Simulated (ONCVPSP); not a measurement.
# Pseudopotential generation for Ni: ONCV, PBEsol

Task: generate the file, and judge it by its errors in other configurations, its logarithmic derivatives, its ghosts and its cutoff.

The numbers are computed with ONCVPSP 4.0.1.1 (patched build) (PBEsol, scalar-relativistic, spin-unpolarised reference atom).

## 1. Settings

Typed settings, in words:

* element: nickel (Ni, Z = 28)
* type: optimised norm-conserving Vanderbilt (ONCV)
* frozen core: [Ne]
* valence charge: 18
* reference configuration: 3s2 3p6 3d8 4s2
* partial waves: 3s+4s: rc 1.50 bohr, ncon 5, nbas 9, qcut 6.9 1/bohr, 2 projectors; 3p: rc 0.90 bohr, ncon 4, nbas 7, qcut 9.4 1/bohr, 2 projectors, debl 1.1 Ha; 3d: rc 1.50 bohr, ncon 3, nbas 8, qcut 8 1/bohr, 2 projectors, debl 2.7 Ha
* local potential: polynomial inside 0.85 bohr (lpopt 5, dvloc0 6 Ha)
* core correction: polynomial model core, fcfact 0.4

An earlier all-electron run gives the scale for the radii.

All-electron outer shells of the reference configuration (PBEsol, scalar-relativistic, ld1.x):

```tsv
shell	level (eV)	outermost node (bohr)	outermost maximum (bohr)
2p	-844.17	–	0.16
3s	-110.78	0.30	0.64
3p	-71.25	0.27	0.65
3d	-8.90	–	0.63
4s	-5.66	0.92	2.24
4p	-1.19	1.00	3.14
```

## 2. The generation run

Ni.dat reads:

```
# ATOM AND REFERENCE CONFIGURATION
# atsym  z   nc   nv     iexc    psfile
  Ni 28.00    3    4  -116133      upf
#
#   n    l    f
    1    0    2.00
    2    0    2.00
    2    1    6.00
    3    0    2.00
    3    1    6.00
    3    2    8.00
    4    0    2.00
#
# PSEUDOPOTENTIAL AND OPTIMIZATION
# lmax
    2
#
#   l,   rc,      ep,       ncon, nbas, qcut
    0    1.50    0.00    5    9    6.90
    1    0.90    0.00    4    7    9.40
    2    1.50    0.00    3    8    8.00
#
# LOCAL POTENTIAL
# lloc, lpopt,  rc(5),   dvloc0
    4    5    0.85    6.00
#
# VANDERBILT-KLEINMAN-BYLANDER PROJECTORs
# l, nproj, debl
    0    2    1.50
    1    2    1.10
    2    2    2.70
#
# MODEL CORE CHARGE
# icmod, fcfact, rcfact
    1    0.40    0.00
#
# LOG DERIVATIVE ANALYSIS
# epsh1, epsh2, depsh
   -6.00    5.00    0.04
#
# OUTPUT GRID
# rlmax, drl
    6.00    0.01
#
# TEST CONFIGURATIONS
# ncnf
    4
# nvcnf
#   n    l    f
    4
    3    0    2.00
    3    1    6.00
    3    2    8.00
    4    0    1.00
#
    4
    3    0    2.00
    3    1    6.00
    3    2    8.00
    4    0    0.00
#
    4
    3    0    2.00
    3    1    6.00
    3    2    7.00
    4    0    0.00
#
    4
    3    0    2.00
    3    1    6.00
    3    2    8.00
    4    0    1.50
#
```

Command:

```console
$ oncvpsp.x < Ni.dat > Ni.out
```

The output, Ni.out (without the consistency checks and plot data):

```text
ONCVPSP  (Optimized Norm-Conservinng Vanderbilt PSeudopotential)
scalar-relativistic version 4.0.1.1, modified

#   n    l    f        energy (Ha)
    1    0    2.00    -3.0150409E+02
    2    0    2.00    -3.6045957E+01
    2    1    6.00    -3.1022624E+01
    3    0    2.00    -4.0709978E+00
    3    1    6.00    -2.6185621E+00
    3    2    8.00    -3.2709799E-01
    4    0    2.00    -2.0809704E-01

Reference configufation results
  iterations    31
  all-electron total energy (Ha)   -1.51923584D+03

Begin loop to  construct optimized pseudo wave functions
and semi-local pseudopoentials for all angular momenta

Calculating optimized projector #   1

 for l=   0

    Fraction of norm inside rc  0.985524
    Optimizing pswf for qcut=   6.90 a_B^-1,  ecut=  23.82 Ha
    Residual kinetic energy error=  2.68D-05 Ha

    Energy error per electron        Cutoff
         Ha          eV             Ha
         0.01000     0.27211       11.79
         0.00100     0.02721       15.16
         0.00010     0.00272       17.95
         0.00001     0.00027       80.26

Calculating optimized projector #   2

 for l=   0

    Fraction of norm inside rc  0.082727
    Optimizing pswf for qcut=   6.90 a_B^-1,  ecut=  23.82 Ha
    Residual kinetic energy error=  6.99D-05 Ha

    Energy error per electron        Cutoff
         Ha          eV             Ha
         0.01000     0.27211        8.39
         0.00100     0.02721       11.77
         0.00010     0.00272       21.57
         0.00001     0.00027       93.41

WARNING wellstate: negative energy specified for n= 4 l=  1
WARNING scattering state with energy  0.25000000
WARNING will be used for the first projector

   Wellstate for l =  1  n =  4
     eigenvalue =   0.2500
     asymptotic potential =   0.7500
     half-point radius =  3.2235

Calculating optimized projector #   1

 for l=   1

    Fraction of norm inside rc  0.702141
    Optimizing pswf for qcut=   9.39 a_B^-1,  ecut=  44.12 Ha
    Residual kinetic energy error=  1.89D-04 Ha

    Energy error per electron        Cutoff
         Ha          eV             Ha
         0.01000     0.27211       31.12
         0.00100     0.02721       38.45
         0.00010     0.00272       59.17
         0.00001     0.00027      170.17

Calculating optimized projector #   2

 for l=   1

    Fraction of norm inside rc  0.041395
    Optimizing pswf for qcut=   9.39 a_B^-1,  ecut=  44.12 Ha
    Residual kinetic energy error=  3.57D-05 Ha

    Energy error per electron        Cutoff
         Ha          eV             Ha
         0.01000     0.27211       23.79
         0.00100     0.02721       32.81
         0.00010     0.00272       40.23
         0.00001     0.00027       69.35

   Wellstate for l =  2  n =  5
     eigenvalue =   2.3729
     asymptotic potential =   2.8729
     half-point radius =  3.2430

Calculating optimized projector #   1

 for l=   2

    Fraction of norm inside rc  0.835524
    Optimizing pswf for qcut=   7.99 a_B^-1,  ecut=  31.90 Ha
    Residual kinetic energy error=  1.09D-03 Ha

    Energy error per electron        Cutoff
         Ha          eV             Ha
         0.01000     0.27211       27.04
         0.00100     0.02721       32.90
         0.00010     0.00272      121.85

Calculating optimized projector #   2

 for l=   2

    Fraction of norm inside rc  0.120139
    Optimizing pswf for qcut=   7.99 a_B^-1,  ecut=  31.90 Ha
    Residual kinetic energy error=  4.49D-03 Ha

    Energy error per electron        Cutoff
         Ha          eV             Ha
         0.01000     0.27211       29.60
         0.00100     0.02721       62.01
         0.00010     0.00272      147.71

Construct Vanderbilt / Kleinmman-Bylander projectors

B matrix Hermiticity error, ll=   0
   1   2    4.1196E-04

  Orthonormal projector coefficients  7.3355E+00  1.2605E+00

B matrix Hermiticity error, ll=   1
   1   2    3.6465E-04

  Orthonormal projector coefficients  2.7060E+00 -1.4104E+00

B matrix Hermiticity error, ll=   2
   1   2   -2.6052E-04

  Orthonormal projector coefficients -6.4368E+00 -3.0340E+00

Model core correction analysis
  based on d2Exc/dn_idn_j

d2excae - all-electron derivatives

   -4.266965D-02   -3.972706D-02   -2.900090D-02   -1.545147D-03
   -3.974682D-02   -3.817888D-02   -2.839966D-02   -1.533362D-03
   -2.915573D-02   -2.857932D-02   -2.471331D-02   -1.514126D-03
   -1.826490D-03   -1.937299D-03   -2.122514D-03   -4.363716D-04

d2excps - pseudofunction derivatives with no core correction

   -5.804339D-02   -4.489422D-02   -2.514427D-02   -2.727645D-03
   -4.491455D-02   -4.230005D-02   -2.738432D-02   -1.883995D-03
   -2.529879D-02   -2.756403D-02   -2.623897D-02   -1.139091D-03
   -3.009912D-03   -2.287881D-03   -1.747559D-03   -4.773445D-04

rms 2nd derivative error    4.638208E-03

Polynomial model core charge

d2excps - pseudofunction derivatives with core correction

   -4.185924D-02   -3.931939D-02   -2.442625D-02   -1.700846D-03
   -3.933896D-02   -3.955228D-02   -2.703808D-02   -1.544017D-03
   -2.458085D-02   -2.721775D-02   -2.627993D-02   -1.091466D-03
   -1.982122D-03   -1.947879D-03   -1.699933D-03   -4.120647D-04

rms 2nd derivative error    1.790618E-03

Pseudoatom total energy -162.647519

Diagnostic tests using Vanderbilt-Kleinman-Bylander pseudopotentials
  1 or more projectors used as specified by nproj input data

   l    rcore       rmatch      e in        delta e   norm test  slope test

   0   1.5051626   1.5508626  -4.0709978   0.0000057   1.0002211   1.0001898
   0   1.5051626   1.5508626  -0.2080970   0.0000023   1.0000252   1.0000180

   1   0.9052219   0.9327064  -2.6185621  -0.0000323   1.0002022   1.0002599
   1   0.9052219   0.9327064   0.2500000   0.0000328   1.0004456   1.0004456

   2   1.5051626   1.5508626  -0.3270980  -0.0002571   0.9998617   0.9995481
   2   1.5051626   1.5508626   2.3729020  -0.0008364   1.0003674   1.0003674

 Testing for bound ghosts
   n   l    E NL Schr. Eq   E Basis Diag.   E Cutoff

   1   0       -4.070992       -4.070988    155.19
   2   0       -0.208095       -0.146349    155.19

   2   1       -2.618594       -2.617000    271.26

   3   2       -0.327355       -0.325611    152.24

 Testing for highly-localized positive-energy ghosts
       l    <radius>/rc     E Basis Diag.   E Cutoff

Test configuration 0

   n   l     f        eae           eps        diff
   1   0  2.0000 -301.50409289
   2   0  2.0000  -36.04595739
   2   1  6.0000  -31.02262425
   3   0  2.0000   -4.07099776   -4.07099206    5.70D-06
   3   1  6.0000   -2.61856205   -2.61859431   -3.23D-05
   3   2  8.0000   -0.32709799   -0.32735514   -2.57D-04
   4   0  2.0000   -0.20809704   -0.20809479    2.25D-06

    Total energies and differences
      AE_ref= -1.51923584D+03  AE_tst= -1.51923584D+03  dif=  0.00D+00
      PS_ref= -1.62647519D+02  PS_tst= -1.62647519D+02  dif= -1.71D-13
      PSP excitation error=  1.71D-13

Test configuration 1

   n   l     f        eae           eps        diff
   1   0  2.0000 -301.84076310
   2   0  2.0000  -36.37529413
   2   1  6.0000  -31.35257772
   3   0  2.0000   -4.40592003   -4.40785254   -1.93D-03
   3   1  6.0000   -2.95400625   -2.95499087   -9.85D-04
   3   2  8.0000   -0.65982914   -0.66132455   -1.50D-03
   4   0  1.0000   -0.48425497   -0.48402386    2.31D-04

    Total energies and differences
      AE_ref= -1.51923584D+03  AE_tst= -1.51889271D+03  dif=  3.43D-01
      PS_ref= -1.62647519D+02  PS_tst= -1.62304451D+02  dif=  3.43D-01
      PSP excitation error=  6.82D-05

Test configuration 2

   n   l     f        eae           eps        diff
   1   0  2.0000 -302.23184236
   2   0  2.0000  -36.75496809
   2   1  6.0000  -31.73320281
   3   0  2.0000   -4.79274460   -4.79827540   -5.53D-03
   3   1  6.0000   -3.34120912   -3.34414854   -2.94D-03
   3   2  8.0000   -1.04147512   -1.04505916   -3.58D-03

    Total energies and differences
      AE_ref= -1.51923584D+03  AE_tst= -1.51825836D+03  dif=  9.77D-01
      PS_ref= -1.62647519D+02  PS_tst= -1.61670442D+02  dif=  9.77D-01
      PSP excitation error=  4.01D-04

Test configuration 3

   n   l     f        eae           eps        diff
   1   0  2.0000 -302.98356898
   2   0  2.0000  -37.52766068
   2   1  6.0000  -32.50392377
   3   0  2.0000   -5.52157176   -5.52054367    1.03D-03
   3   1  6.0000   -4.06174897   -4.05911466    2.63D-03
   3   2  7.0000   -1.72832343   -1.71864693    9.68D-03

    Total energies and differences
      AE_ref= -1.51923584D+03  AE_tst= -1.51688258D+03  dif=  2.35D+00
      PS_ref= -1.62647519D+02  PS_tst= -1.60296123D+02  dif=  2.35D+00
      PSP excitation error=  1.87D-03

Test configuration 4

   n   l     f        eae           eps        diff
   1   0  2.0000 -301.66473710
   2   0  2.0000  -36.20344181
   2   1  6.0000  -31.18037461
   3   0  2.0000   -4.23105619   -4.23184217   -7.86D-04
   3   1  6.0000   -2.77888132   -2.77929194   -4.11D-04
   3   2  8.0000   -0.48636763   -0.48716244   -7.95D-04
   4   0  1.5000   -0.34167408   -0.34157738    9.67D-05

    Total energies and differences
      AE_ref= -1.51923584D+03  AE_tst= -1.51909885D+03  dif=  1.37D-01
      PS_ref= -1.62647519D+02  PS_tst= -1.62510535D+02  dif=  1.37D-01
      PSP excitation error=  9.04D-06
```

It took 4.7 s on 1 thread of Neoverse-V1, shared host.

The projector energies used in the p channel were -2.619, 0.250 Ha; the program set a typed value aside.

Partial waves on a coarse radial grid (AE all-electron, PS pseudo):

```tsv
r (bohr)	3d AE	3d PS
0.075	0.0489	0.0034
0.150	0.2173	0.0262
0.225	0.4333	0.0830
0.300	0.6329	0.1809
0.375	0.7882	0.3179
0.450	0.8940	0.4836
0.525	0.9546	0.6616
0.600	0.9792	0.8315
0.675	0.9769	0.9736
0.750	0.9562	1.0723
0.825	0.9235	1.1200
0.900	0.8835	1.1170
0.975	0.8395	1.0717
1.050	0.7937	0.9961
1.125	0.7479	0.9035
1.200	0.7029	0.8063
1.275	0.6594	0.7152
1.350	0.6178	0.6389
1.425	0.5783	0.5819
1.500	0.5411	0.5412
1.575	0.5061	0.5062
1.650	0.4733	0.4734
1.725	0.4427	0.4427
1.800	0.4140	0.4140
1.875	0.3873	0.3873
1.950	0.3623	0.3623
```

Densities times 4π (e/bohr³); a dash where the program caps the true core:

```tsv
r (bohr)	pseudo valence	true core	model core
0.075	23.06	–	474.7
0.225	34.67	–	302.1
0.375	46.85	59.5	58.5
0.525	49.49	4.612	4.612
0.675	41.66	0.3342	0.3342
0.825	28.52	0.02394	0.02394
0.975	16.41	0.001728	0.001728
1.125	8.329	0.000127	0.000127
1.275	4.039	9.568e-06	9.568e-06
1.425	2.133	7.15e-07	7.15e-07
1.575	1.311	7.104e-08	7.104e-08
1.725	0.8677	0	0
1.875	0.608	0	0
```

## 3. Transferability, from the output's test configurations

The tests as a table, with energies relative to 3s2 3p6 3d8 4s2.

| valence configuration | charge | ΔE all-electron (eV) | error AE − PS (meV) |
| --- | --- | --- | --- |
| 3s2 3p6 3d8 4s1 | +1 | 9.337 | +1.9 |
| 3s2 3p6 3d8 4s0 | +2 | 26.599 | +11 |
| 3s2 3p6 3d7 4s0 | +3 | 64.036 | +51 |
| 3s2 3p6 3d8 4s1.5 | +0.5 | 3.728 | +0.2 |

## 4. Logarithmic derivatives

Taken from the files of the generation run. The phase is arctan(r·R′/R) of the radial function R, unwrapped, with energies in Ha. A pole is an energy at which the radial function vanishes at the test radius. The pseudo phase is shifted by a multiple of π to meet the all-electron one at the reference energy. Levels narrower than the energy grid can be missing from the poles. The last column is the largest difference on the grid between −0.5 and +0.5 Ha.

```tsv
channel	radius (bohr)	reference (Ha)	poles AE	poles PS	window around the reference with phases within 0.05 rad (Ha)	largest difference near zero (rad)
s	1.52	-0.21	-3.90	-3.90	the whole range	0.000
p	0.92	-2.62	1.29	1.29	the whole range	0.000
d	1.52	-0.33	0.15	0.15	the whole range	0.000
```

Phases (rad) along the scan:

```tsv
E (Ha)	d AE	d PS	p AE	p PS
-5.96	1.339	1.339	0.446	0.446
-5.40	1.325	1.324	0.174	0.174
-4.84	1.307	1.307	-0.164	-0.164
-4.28	1.285	1.285	-0.508	-0.507
-3.72	1.258	1.257	-0.792	-0.792
-3.16	1.220	1.220	-1.001	-1.001
-2.60	1.166	1.166	-1.150	-1.150
-2.04	1.076	1.076	-1.259	-1.259
-1.48	0.888	0.889	-1.341	-1.341
-0.92	0.263	0.263	-1.405	-1.405
-0.36	-1.122	-1.122	-1.458	-1.458
0.20	-1.594	-1.594	-1.501	-1.501
0.76	-1.810	-1.809	-1.539	-1.539
1.32	-2.018	-2.018	-1.572	-1.572
1.88	-2.355	-2.355	-1.603	-1.603
2.44	-3.035	-3.037	-1.631	-1.631
3.00	-3.811	-3.810	-1.659	-1.659
3.56	-4.203	-4.200	-1.686	-1.686
4.12	-4.390	-4.386	-1.713	-1.713
4.68	-4.497	-4.492	-1.742	-1.742
```

## 5. Plane-wave cutoff and ghosts

From the same output: the cutoffs (Ha) at which the residual kinetic energy of the hardest occupied pseudo-wave falls to 1 and 0.1 mHa per electron are 38 Ha and 122 Ha.

The program's own ghost test: no bound ghost flagged; no localised positive-energy state flagged.

Cutoff (Ha) at which the first wave of each channel reaches a given error (Ha per electron):

```tsv
error	s	p	d
1.0e-02	11.8	31.1	27.0
3.2e-03	13.5	35.0	29.6
1.0e-03	15.2	38.5	32.9
3.2e-04	16.5	42.5	80.6
1.0e-04	17.9	59.2	121.8
3.2e-05	20.8	137.6	184.2
```

## 6. What came out

| quantity | value |
| --- | --- |
| cutoffs for 1 and 0.1 mHa per electron, occupied waves | 38 Ha and 122 Ha |
| bound ghosts | none found |
| GHOST(+) flags | none at low energy |
| largest test error (AE − PS) | +51 meV, for 3s2 3p6 3d7 4s0 |
| largest phase difference near zero energy, channels read | 0.000 rad |
| rms error of d²Exc/dn², without and with the model core | 4.64 and 1.79 mHa |
| projector energies reset by the program | p: -2.619, 0.250 Ha |

The worst unpolarised test, 3s2 3p6 3d7 4s0, is off by 51 meV on 64.0 eV; by total energies transferability rates as fair. That test lies far up in energy; among those under 40 eV, nearer to bonding, the largest error is 11 meV. It counts as hard, with 38 Ha needed at the looser tolerance. The tighter tolerance needs 122 Ha, and converged work needs a cutoff nearer that. At the looser tolerance the 3p wave is the slowest; 3d needs 33 Ha. No bound ghost shows below the valence levels. Near zero energy the phases of the channels with partial waves agree within 0.001 rad. These are tests on the free atom; a crystal test is still owed.
